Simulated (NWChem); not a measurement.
System meant: C₃H₅N₂ cation; SMILES [nH+]1ccc[nH]1

NWChem input:

```
start job
memory heap 200 mb stack 700 mb global 900 mb
charge 1
geometry units angstroms noautoz
  C      0.000000     0.000000    -1.237881
  C      0.000000    -1.108391    -0.397310
  N      0.000000    -0.666980     0.865965
  N      0.000000     0.666980     0.865965
  C      0.000000     1.108391    -0.397310
  H      0.000000     0.000000    -2.325420
  H      0.000000    -2.175296    -0.618064
  H      0.000000    -1.201422     1.732132
  H      0.000000     1.201422     1.732132
  H      0.000000     2.175296    -0.618064
end
basis spherical
  * library def2-svp
end
dft
  odft
  mult 2
  xc b3lyp
  iterations 150
  mulliken
end
task dft energy
```

End of the output:

```
 Summary of "ao basis" -> "" (spherical)
 ------------------------------------------------------------------------------
       Tag                 Description            Shells   Functions and Types
 ---------------- ------------------------------  ------  ---------------------
 *                          def2-svp                  on all atoms

                                 NWChem DFT Module
                                 -----------------

 Summary of "ao basis" -> "ao basis" (spherical)
 ------------------------------------------------------------------------------
       Tag                 Description            Shells   Functions and Types
 ---------------- ------------------------------  ------  ---------------------
 C                          def2-svp                 6       14   3s2p1d
 N                          def2-svp                 6       14   3s2p1d
 H                          def2-svp                 3        5   2s1p

 Summary of "ao basis" -> "ao basis" (spherical)
 ------------------------------------------------------------------------------
       Tag                 Description            Shells   Functions and Types
 ---------------- ------------------------------  ------  ---------------------
 C                          def2-svp                 6       14   3s2p1d
 N                          def2-svp                 6       14   3s2p1d
 H                          def2-svp                 3        5   2s1p

      Symmetry analysis of basis
      --------------------------

        a1         38
        a2         11
        b1         14
        b2         32

  number of electrons :                   36
  multiplicity        :                    2
 ------------------------------------------------------------------------
  no. of electrons and multiplicity not compatible                  36
 ------------------------------------------------------------------------
 ------------------------------------------------------------------------
  current input line :
    26: task dft energy
 ------------------------------------------------------------------------
 ------------------------------------------------------------------------
 There is an error in the input file
 ------------------------------------------------------------------------
 For more information see the NWChem manual at https://nwchemgit.github.io

0: no. of electrons and multiplicity not compatible:Received an Error in Communication
```

### Question
What is wrong, and how is it mended?

### Answer
The program refused the input. Cause: the multiplicity doesn't fit the number of electrons (an even count wants an odd multiplicity, and the reverse). This input runs:
```
start job
memory heap 200 mb stack 700 mb global 900 mb
charge 1
geometry units angstroms noautoz
  C      0.000000     0.000000    -1.237881
  C      0.000000    -1.108391    -0.397310
  N      0.000000    -0.666980     0.865965
  N      0.000000     0.666980     0.865965
  C      0.000000     1.108391    -0.397310
  H      0.000000     0.000000    -2.325420
  H      0.000000    -2.175296    -0.618064
  H      0.000000    -1.201422     1.732132
  H      0.000000     1.201422     1.732132
  H      0.000000     2.175296    -0.618064
end
basis spherical
  C library def2-svp
  N library def2-svp
  H library def2-svp
end
dft
  xc b3lyp
  iterations 150
  mulliken
end
task dft energy
```
It converges to -226.39576 Ha (B3LYP/def2-SVP).
